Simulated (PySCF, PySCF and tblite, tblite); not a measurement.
**C5H9BO3: conformers and averaged spectra**

Which conformers does C5H9BO3 (`OB(O)[C@@H]1CC[C@@H]2O[C@@H]21`) populate, and what do their averaged NMR parameters look like?

Programs: PySCF 2.14.0 with density-fitted response routines of our own, and tblite 0.8.0. All values are computed, except where a source is named. Atoms count from 0 throughout.

## Step 1: The molecule as given

18 atoms, charge 0, multiplicity 1; geometry from: UFF geometry.

Bonds of the start (Å): B1–C3 1.60, B1–O2 1.45, C3–C4 1.52, C3–C8 1.52, C3–H11 1.13, C4–C5 1.53, C4–H12 1.11, C4–H13 1.11, C5–C6 1.52, C5–H14 1.11, C5–H15 1.10, C6–C8 1.48, C6–H16 1.11, C6–O7 1.41, C8–H17 1.11, O0–B1 1.48, O0–H9 0.99, O2–H10 0.99, O7–C8 1.42.

## Step 2: GFN2-xTB relaxation, conformer 1

The job: settings as JSON, then the geometry in Å.

```
{"job": {"xc": "GFN2-xTB", "basis": "xTB", "kind": "relax"}, "charge": 0, "multiplicity": 1}
O      2.860800    -1.307000     0.355800
B      1.847400    -0.342400    -0.119500
O      2.277700     0.802000    -0.903200
C      0.305300    -0.566000     0.231000
C     -0.581700    -0.720500    -0.994700
C     -1.899300    -0.025200    -0.655400
C     -1.597100     0.901100     0.514800
O     -0.496000     1.758100     0.285800
C     -0.255600     0.586100     1.044400
H      3.131400    -0.960200     1.245200
H      2.453900     1.513700    -0.243700
H      0.210300    -1.495700     0.860000
H     -0.137700    -0.209100    -1.875900
H     -0.743500    -1.789800    -1.255800
H     -2.652900    -0.767200    -0.335000
H     -2.290100     0.555200    -1.503800
H     -2.359700     1.315500     1.213400
H     -0.082100     0.757500     2.125000
```

The run is started by

```sh
$ OMP_NUM_THREADS=1 python ens_run.py task.json out
```

The driver reads the study from task.json and runs its stages one after another.

The program printed:

```text
step      E/eV     max force
  0    -782.02697    2.801
  1    -782.37415    1.614
  2    -782.48746    0.781
  3    -782.51572    0.684
  4    -782.55789    0.471
  5    -782.57914    0.418
  6    -782.61181    0.547
  7    -782.64074    0.526
  8    -782.67216    0.509
  9    -782.69978    0.538
 10    -782.73373    0.627
 11    -782.78252    0.810
 12    -782.84236    0.902
 13    -782.88499    2.103
 14    -782.89848    2.634
 15    -783.04016    0.794
 16    -783.07401    0.660
 17    -783.13440    0.535
 18    -783.18095    0.575
 19    -783.21613    0.449
 20    -783.24489    0.553
 21    -783.26935    0.645
 22    -783.29940    0.506
 23    -783.34110    0.642
 24    -783.37048    0.644
 25    -783.40981    0.807
 26    -783.46172    0.663
 27    -783.50271    1.145
 28    -783.57480    0.635
 29    -783.60981    0.491
 30    -783.65110    0.429
 31    -783.66936    0.591
 32    -783.68870    0.254
 33    -783.69716    0.476
 34    -783.70674    0.265
 35    -783.71585    0.168
 36    -783.72172    0.168
 37    -783.72664    0.148
 38    -783.73014    0.154
 39    -783.73385    0.159
 40    -783.73789    0.159
 41    -783.74260    0.158
 42    -783.74719    0.146
 43    -783.75127    0.161
 44    -783.75467    0.138
 45    -783.75755    0.116
 46    -783.75972    0.105
 47    -783.76130    0.091
 48    -783.76255    0.086
 49    -783.76369    0.070
 50    -783.76467    0.076
 51    -783.76552    0.082
 52    -783.76644    0.085
 53    -783.76757    0.079
 54    -783.76870    0.079
 55    -783.76949    0.070
 56    -783.76997    0.060
 57    -783.77042    0.064
 58    -783.77102    0.067
 59    -783.77173    0.075
 60    -783.77235    0.056
 61    -783.77285    0.053
 62    -783.77343    0.058
 63    -783.77428    0.097
 64    -783.77540    0.108
 65    -783.77652    0.073
 66    -783.77750    0.082
 67    -783.77849    0.088
 68    -783.77977    0.115
 69    -783.78134    0.116
 70    -783.78290    0.095
 71    -783.78428    0.094
 72    -783.78555    0.081
 73    -783.78676    0.094
 74    -783.78781    0.086
 75    -783.78869    0.068
 76    -783.78950    0.070
 77    -783.79038    0.092
 78    -783.79123    0.078
 79    -783.79198    0.064
 80    -783.79242    0.060
 81    -783.79320    0.069
 82    -783.79389    0.072
 83    -783.79434    0.064
 84    -783.79455    0.028
 85    -783.79455    0.028
 86    -783.79463    0.025
 87    -783.79481    0.026
 88    -783.79487    0.018
 89    -783.79493    0.016
 90    -783.79496    0.013
 91    -783.79499    0.012
 92    -783.79501    0.011
 93    -783.79502    0.009
 94    -783.79504    0.008
 95    -783.79505    0.009
 96    -783.79506    0.010
 97    -783.79509    0.012
 98    -783.79511    0.011
 99    -783.79513    0.012
100    -783.79516    0.012
101    -783.79518    0.011
102    -783.79521    0.012
103    -783.79523    0.012
104    -783.79525    0.015
105    -783.79527    0.013
106    -783.79529    0.009
107    -783.79531    0.009
108    -783.79532    0.009
109    -783.79534    0.010
110    -783.79535    0.010
111    -783.79537    0.009
112    -783.79538    0.007
113    -783.79539    0.008
114    -783.79540    0.007
115    -783.79541    0.007
116    -783.79541    0.007
117    -783.79542    0.007
118    -783.79543    0.008
119    -783.79544    0.007
120    -783.79545    0.006
121    -783.79545    0.006
122    -783.79546    0.005
123    -783.79546    0.005
124    -783.79547    0.006
125    -783.79548    0.007
126    -783.79548    0.007
127    -783.79549    0.008
128    -783.79550    0.008
129    -783.79551    0.006
130    -783.79552    0.006
131    -783.79552    0.006
132    -783.79553    0.005
133    -783.79553    0.005
134    -783.79553    0.004
```

The energy fell by 1.769 eV, and the atoms moved 0.40 Å (root mean square).

GFN2-xTB relaxation, conformer 2:

The job: settings as JSON, then the geometry in Å.

```
{"job": {"xc": "GFN2-xTB", "basis": "xTB", "kind": "relax"}, "charge": 0, "multiplicity": 1}
O      2.315500     1.542600     0.036900
B      1.899600     0.179700    -0.284400
O      2.918800    -0.888800    -0.270900
C      0.388400    -0.165600    -0.680100
C     -0.569900     1.023400    -0.641400
C     -1.909200     0.469900    -0.163700
C     -1.591100    -0.827100     0.557200
O     -0.571800    -0.689400     1.536500
C     -0.197500    -1.214200     0.274500
H      2.192200     1.619900     1.023700
H      2.897900    -1.240500     0.649300
H      0.391000    -0.611100    -1.692800
H     -0.237600     1.807400     0.078700
H     -0.662800     1.481200    -1.660400
H     -2.568000     0.260700    -1.025500
H     -2.416300     1.185500     0.533600
H     -2.328500    -1.627800     0.779000
H      0.040300    -2.299500     0.262800
```

The program printed:

```text
step      E/eV     max force
  0    -782.09682    2.853
  1    -782.44943    1.669
  2    -782.57740    0.868
  3    -782.60439    0.663
  4    -782.64980    0.431
  5    -782.66885    0.452
  6    -782.71886    0.530
  7    -782.75996    0.659
  8    -782.81423    0.692
  9    -782.86865    0.617
 10    -782.94394    0.767
 11    -783.02083    1.046
 12    -782.86604    2.835
 13    -783.14485    0.623
 14    -783.19877    0.597
 15    -783.30694    0.693
 16    -783.34068    0.516
 17    -783.39914    0.344
 18    -783.42404    0.352
 19    -783.44519    0.362
 20    -783.46461    0.447
 21    -783.48479    0.429
 22    -783.50647    0.351
 23    -783.51946    0.328
 24    -783.52920    0.243
 25    -783.53512    0.156
 26    -783.53901    0.179
 27    -783.54195    0.125
 28    -783.54442    0.126
 29    -783.54649    0.125
 30    -783.54864    0.112
 31    -783.55106    0.149
 32    -783.55353    0.128
 33    -783.55596    0.106
 34    -783.55872    0.116
 35    -783.56226    0.128
 36    -783.56652    0.139
 37    -783.57072    0.153
 38    -783.57434    0.156
 39    -783.57724    0.119
 40    -783.57938    0.105
 41    -783.58070    0.082
 42    -783.58155    0.068
 43    -783.58224    0.060
 44    -783.58319    0.071
 45    -783.58412    0.077
 46    -783.58507    0.074
 47    -783.58582    0.074
 48    -783.58654    0.071
 49    -783.58732    0.068
 50    -783.58812    0.060
 51    -783.58882    0.071
 52    -783.58947    0.070
 53    -783.59017    0.061
 54    -783.59087    0.065
 55    -783.59149    0.059
 56    -783.59207    0.065
 57    -783.59275    0.072
 58    -783.59361    0.087
 59    -783.59444    0.074
 60    -783.59502    0.060
 61    -783.59540    0.061
 62    -783.59588    0.058
 63    -783.59666    0.083
 64    -783.59768    0.083
 65    -783.59871    0.071
 66    -783.59963    0.072
 67    -783.60052    0.069
 68    -783.60128    0.072
 69    -783.60172    0.039
 70    -783.60172    0.039
 71    -783.60184    0.026
 72    -783.60203    0.028
 73    -783.60212    0.026
 74    -783.60226    0.023
 75    -783.60238    0.026
 76    -783.60252    0.032
 77    -783.60267    0.035
 78    -783.60281    0.035
 79    -783.60292    0.024
 80    -783.60302    0.027
 81    -783.60314    0.035
 82    -783.60327    0.033
 83    -783.60342    0.028
 84    -783.60356    0.025
 85    -783.60367    0.025
 86    -783.60376    0.022
 87    -783.60384    0.017
 88    -783.60391    0.017
 89    -783.60397    0.018
 90    -783.60402    0.016
 91    -783.60406    0.013
 92    -783.60408    0.010
 93    -783.60410    0.012
 94    -783.60412    0.010
 95    -783.60413    0.007
 96    -783.60414    0.009
 97    -783.60415    0.009
 98    -783.60417    0.009
 99    -783.60418    0.009
100    -783.60419    0.010
101    -783.60421    0.011
102    -783.60423    0.010
103    -783.60424    0.009
104    -783.60426    0.010
105    -783.60428    0.010
106    -783.60429    0.011
107    -783.60431    0.011
108    -783.60432    0.011
109    -783.60433    0.008
110    -783.60434    0.005
111    -783.60434    0.004
112    -783.60434    0.005
113    -783.60434    0.005
114    -783.60435    0.005
115    -783.60435    0.006
116    -783.60436    0.005
117    -783.60436    0.004
```

Gain 1.508 eV; displacement 0.39 Å root mean square.

## Step 3: Shieldings, conformer 1: wB97X-D/pcSseg-1 in acetone

The job: settings as JSON, then the geometry in Å.

```
{"job": {"xc": "wB97X-D", "basis": "pcSseg-1", "solvent": "acetone", "kind": "nmr", "pop": true}, "charge": 0, "multiplicity": 1}
O      2.714902    -1.400794     0.417976
B      1.866050    -0.379842     0.192075
O      2.342694     0.806243    -0.252569
C      0.285999    -0.593288     0.429221
C     -0.479346    -0.692615    -0.915535
C     -1.847486    -0.024067    -0.700537
C     -1.589149     0.976804     0.402190
O     -0.424621     1.749188     0.252628
C     -0.349952     0.618462     1.087399
H      3.632701    -1.194206     0.233893
H      1.674599     1.488854    -0.355768
H      0.073153    -1.467901     1.047228
H      0.067305    -0.144735    -1.684105
H     -0.573752    -1.725950    -1.240943
H     -2.592083    -0.739488    -0.347455
H     -2.216398     0.444560    -1.611951
H     -2.418336     1.467018     0.897320
H     -0.175041     0.818072     2.137276
```

The program printed:

```text
coarse grid: 15360 points
cycle   1  E = -446.1088737552  dE =  1.971e+00  |g| = 1.014e+00  |ddm| = 3.766e+00
cycle   2  E = -446.0891043986  dE =  1.977e-02  |g| = 1.132e+00  |ddm| = 1.227e+00
cycle   3  E = -446.2964581634  dE = -2.074e-01  |g| = 7.514e-02  |ddm| = 6.525e-01
cycle   4  E = -446.2973552648  dE = -8.971e-04  |g| = 4.633e-02  |ddm| = 8.221e-02
cycle   5  E = -446.2977447061  dE = -3.894e-04  |g| = 1.067e-02  |ddm| = 3.806e-02
cycle   6  E = -446.2977656175  dE = -2.091e-05  |g| = 2.997e-03  |ddm| = 1.060e-02
cycle   7  E = -446.2977678842  dE = -2.267e-06  |g| = 5.967e-04  |ddm| = 3.337e-03
final grid: 149224 points
cycle   8  E = -446.3789672805  dE = -2.852e-04  |g| = 5.906e-03  |ddm| = 5.645e-02
cycle   9  E = -446.3789718887  dE = -4.608e-06  |g| = 4.852e-03  |ddm| = 1.086e-02
cycle  10  E = -446.3789762164  dE = -4.328e-06  |g| = 1.005e-03  |ddm| = 3.495e-03
cycle  11  E = -446.3789764074  dE = -1.911e-07  |g| = 5.195e-04  |ddm| = 1.300e-03
cycle  12  E = -446.3789764608  dE = -5.339e-08  |g| = 7.440e-05  |ddm| = 5.056e-04
cycle  13  E = -446.3789764628  dE = -1.988e-09  |g| = 3.089e-05  |ddm| = 1.483e-04
cycle  14  E = -446.3789764631  dE = -2.526e-10  |g| = 9.801e-06  |ddm| = 5.110e-05
converged SCF energy = -446.3789764631

GIAO shielding tensors (ppm)
atom      isotropic    diamagn.    paramagn.     s11        s22        s33       span
  0 O      226.220     385.780    -159.559    128.221    270.074    280.366    152.146
  1 B       71.074     194.554    -123.481     55.309     66.964     90.948     35.639
  2 O      221.071     391.301    -170.231    113.783    262.973    286.456    172.672
  3 C      158.906     251.294     -92.388    143.874    160.137    172.707     28.833
  4 C      161.262     247.614     -86.352    134.390    167.881    181.514     47.125
  5 C      155.621     247.768     -92.147    133.770    161.128    171.963     38.193
  6 C      129.595     255.239    -125.644     85.266    122.172    181.346     96.080
  7 O      328.080     402.062     -73.983    178.511    397.518    408.211    229.700
  8 C      128.224     250.806    -122.582     82.067    122.548    180.057     97.990
  9 H       27.085      28.223      -1.137     20.560     22.255     38.441     17.881
 10 H       26.070      33.721      -7.651     16.786     26.445     34.979     18.193
 11 H       30.622      32.684      -2.061     26.993     27.489     37.384     10.391
 12 H       30.522      32.139      -1.617     25.620     29.266     36.680     11.059
 13 H       30.091      30.526      -0.435     24.539     28.281     37.453     12.914
 14 H       30.160      29.948       0.212     25.221     27.329     37.929     12.707
 15 H       29.707      29.267       0.439     25.524     26.825     36.770     11.246
 16 H       28.364      30.873      -2.510     21.650     25.765     37.676     16.026
 17 H       28.510      31.475      -2.966     22.372     25.651     37.506     15.134
```

Run time: 41 s. Hardware: 1 thread of Arm Neoverse V1, shared host; peak memory 1 GiB.

This run: HOMO -9.56 eV, LUMO 3.31 eV; dipole 1.79 D.

## Step 4: Single-point energy, conformer 1: PBE0/def2-SVP in acetone

The job, as its differences from that of step 3:

```diff
@@ -1,2 +1,2 @@
-{"job": {"xc": "wB97X-D", "basis": "pcSseg-1", "solvent": "acetone", "kind": "nmr", "pop": true}, "charge": 0, "multiplicity": 1}
+{"job": {"xc": "PBE0", "basis": "def2-SVP", "solvent": "acetone", "kind": "sp"}, "charge": 0, "multiplicity": 1}
 O      2.714902    -1.400794     0.417976
```

The program printed:

```text
coarse grid: 15360 points
cycle   1  E = -445.4928974603  dE =  1.538e+00  |g| = 9.345e-01  |ddm| = 4.522e+00
cycle   2  E = -445.3644018415  dE =  1.285e-01  |g| = 1.262e+00  |ddm| = 1.984e+00
cycle   3  E = -445.6564989882  dE = -2.921e-01  |g| = 1.053e-01  |ddm| = 1.230e+00
cycle   4  E = -445.6584671867  dE = -1.968e-03  |g| = 4.809e-02  |ddm| = 1.520e-01
cycle   5  E = -445.6589250050  dE = -4.578e-04  |g| = 1.031e-02  |ddm| = 5.492e-02
cycle   6  E = -445.6589431277  dE = -1.812e-05  |g| = 3.696e-03  |ddm| = 1.327e-02
cycle   7  E = -445.6589459852  dE = -2.857e-06  |g| = 6.030e-04  |ddm| = 4.314e-03
final grid: 149224 points
cycle   8  E = -445.7403712400  dE = -4.868e-05  |g| = 1.181e-02  |ddm| = 4.463e-02
cycle   9  E = -445.7403385451  dE =  3.269e-05  |g| = 1.759e-02  |ddm| = 2.743e-02
cycle  10  E = -445.7404004521  dE = -6.191e-05  |g| = 1.142e-03  |ddm| = 1.678e-02
cycle  11  E = -445.7404007161  dE = -2.640e-07  |g| = 2.760e-04  |ddm| = 1.423e-03
cycle  12  E = -445.7404007298  dE = -1.370e-08  |g| = 8.100e-05  |ddm| = 3.187e-04
cycle  13  E = -445.7404007310  dE = -1.176e-09  |g| = 2.621e-05  |ddm| = 9.141e-05
cycle  14  E = -445.7404007311  dE = -1.387e-10  |g| = 4.007e-06  |ddm| = 3.043e-05
converged SCF energy = -445.7404007311
```

Wall time 12 s (1 thread of Arm Neoverse V1, shared host); peak memory 0.77 GiB.

This run: HOMO -7.55 eV, LUMO 1.65 eV; dipole 1.46 D.

## Step 5: Shieldings, conformer 2: wB97X-D/pcSseg-1 in acetone

The job: settings as JSON, then the geometry in Å.

```
{"job": {"xc": "wB97X-D", "basis": "pcSseg-1", "solvent": "acetone", "kind": "nmr", "pop": false}, "charge": 0, "multiplicity": 1}
O      2.153740     1.354160     0.363941
B      1.848954     0.117544    -0.083851
O      2.738170    -0.902438    -0.148914
C      0.350915    -0.191830    -0.565000
C     -0.615072     1.009183    -0.539016
C     -2.017620     0.431767    -0.292002
C     -1.747147    -0.825244     0.505469
O     -0.824847    -0.678288     1.551796
C     -0.343091    -1.197922     0.344443
H      3.044068     1.506311     0.683762
H      3.625796    -0.736483     0.172765
H      0.364266    -0.641821    -1.563052
H     -0.336806     1.657270     0.289991
H     -0.563224     1.587141    -1.459120
H     -2.505684     0.152396    -1.227784
H     -2.657003     1.133388     0.241954
H     -2.537611    -1.548939     0.666419
H      0.013437    -2.219877     0.371283
```

The program printed:

```text
coarse grid: 15360 points
cycle   1  E = -446.1015967692  dE =  1.974e+00  |g| = 1.022e+00  |ddm| = 3.778e+00
cycle   2  E = -446.0839525628  dE =  1.764e-02  |g| = 1.135e+00  |ddm| = 1.278e+00
cycle   3  E = -446.2921311191  dE = -2.082e-01  |g| = 7.797e-02  |ddm| = 6.694e-01
cycle   4  E = -446.2930830156  dE = -9.519e-04  |g| = 4.689e-02  |ddm| = 8.381e-02
cycle   5  E = -446.2934809022  dE = -3.979e-04  |g| = 1.043e-02  |ddm| = 3.978e-02
cycle   6  E = -446.2935017211  dE = -2.082e-05  |g| = 2.762e-03  |ddm| = 1.046e-02
cycle   7  E = -446.2935037405  dE = -2.019e-06  |g| = 6.574e-04  |ddm| = 3.344e-03
final grid: 149224 points
cycle   8  E = -446.3748094371  dE = -2.468e-04  |g| = 6.272e-03  |ddm| = 5.442e-02
cycle   9  E = -446.3748141699  dE = -4.733e-06  |g| = 5.567e-03  |ddm| = 1.176e-02
cycle  10  E = -446.3748198515  dE = -5.682e-06  |g| = 8.944e-04  |ddm| = 3.806e-03
cycle  11  E = -446.3748200203  dE = -1.688e-07  |g| = 5.533e-04  |ddm| = 1.425e-03
cycle  12  E = -446.3748200831  dE = -6.279e-08  |g| = 7.365e-05  |ddm| = 5.634e-04
cycle  13  E = -446.3748200851  dE = -2.050e-09  |g| = 4.076e-05  |ddm| = 1.547e-04
cycle  14  E = -446.3748200855  dE = -3.915e-10  |g| = 8.729e-06  |ddm| = 5.401e-05
converged SCF energy = -446.3748200855

GIAO shielding tensors (ppm)
atom      isotropic    diamagn.    paramagn.     s11        s22        s33       span
  0 O      221.012     388.770    -167.758    127.166    257.850    278.020    150.855
  1 B       72.503     193.310    -120.807     57.964     68.193     91.352     33.388
  2 O      224.651     387.459    -162.808    130.188    267.197    276.568    146.380
  3 C      157.417     250.131     -92.715    139.660    163.463    169.127     29.467
  4 C      163.536     246.748     -83.212    139.014    170.146    181.448     42.434
  5 C      156.355     247.801     -91.446    136.376    160.655    172.033     35.658
  6 C      132.438     255.232    -122.794     87.461    125.884    183.968     96.507
  7 O      327.192     401.275     -74.083    180.574    393.577    407.426    226.852
  8 C      129.183     248.366    -119.183     85.071    120.196    182.281     97.209
  9 H       27.126      29.000      -1.874     20.744     21.767     38.867     18.123
 10 H       27.118      28.816      -1.697     20.699     21.837     38.819     18.120
 11 H       30.653      31.796      -1.144     26.435     28.397     37.127     10.692
 12 H       30.309      31.595      -1.286     25.011     29.198     36.719     11.708
 13 H       30.357      30.181       0.176     24.936     28.484     37.650     12.714
 14 H       30.297      29.816       0.481     25.559     27.398     37.936     12.377
 15 H       29.817      28.975       0.842     25.466     27.048     36.938     11.471
 16 H       28.539      30.800      -2.261     21.841     25.827     37.950     16.109
 17 H       28.461      30.933      -2.472     22.111     26.171     37.101     14.991
```

Run time: 39 s. Hardware: 1 thread of Arm Neoverse V1, shared host; peak memory 1.1 GiB.

Key values: HOMO -9.41 eV, LUMO 3.23 eV; dipole 3.10 D.

## Step 6: Single-point energy, conformer 2: PBE0/def2-SVP in acetone

The job, as its differences from that of step 5:

```diff
@@ -1,2 +1,2 @@
-{"job": {"xc": "wB97X-D", "basis": "pcSseg-1", "solvent": "acetone", "kind": "nmr", "pop": false}, "charge": 0, "multiplicity": 1}
+{"job": {"xc": "PBE0", "basis": "def2-SVP", "solvent": "acetone", "kind": "sp"}, "charge": 0, "multiplicity": 1}
 O      2.153740     1.354160     0.363941
```

The program printed:

```text
coarse grid: 15360 points
cycle   1  E = -445.4840876922  dE =  1.544e+00  |g| = 9.484e-01  |ddm| = 4.535e+00
cycle   2  E = -445.3536994189  dE =  1.304e-01  |g| = 1.277e+00  |ddm| = 2.134e+00
cycle   3  E = -445.6535531039  dE = -2.999e-01  |g| = 1.067e-01  |ddm| = 1.333e+00
cycle   4  E = -445.6555036511  dE = -1.951e-03  |g| = 4.927e-02  |ddm| = 1.569e-01
cycle   5  E = -445.6559816273  dE = -4.780e-04  |g| = 9.708e-03  |ddm| = 5.921e-02
cycle   6  E = -445.6559976965  dE = -1.607e-05  |g| = 3.411e-03  |ddm| = 1.234e-02
cycle   7  E = -445.6560001851  dE = -2.489e-06  |g| = 5.476e-04  |ddm| = 4.028e-03
final grid: 149224 points
cycle   8  E = -445.7360659583  dE = -4.589e-05  |g| = 1.151e-02  |ddm| = 4.282e-02
cycle   9  E = -445.7360350722  dE =  3.089e-05  |g| = 1.712e-02  |ddm| = 2.801e-02
cycle  10  E = -445.7360940798  dE = -5.901e-05  |g| = 1.179e-03  |ddm| = 1.730e-02
cycle  11  E = -445.7360943681  dE = -2.882e-07  |g| = 2.414e-04  |ddm| = 1.502e-03
cycle  12  E = -445.7360943787  dE = -1.062e-08  |g| = 7.451e-05  |ddm| = 3.105e-04
cycle  13  E = -445.7360943797  dE = -9.915e-10  |g| = 2.450e-05  |ddm| = 8.139e-05
converged SCF energy = -445.7360943797
```

Run time: 11 s. Hardware: 1 thread of Arm Neoverse V1, shared host; peak memory 0.78 GiB.

Key values: HOMO -7.39 eV, LUMO 1.69 eV; dipole 3.17 D.

(Part 1 of 2 ends here.)
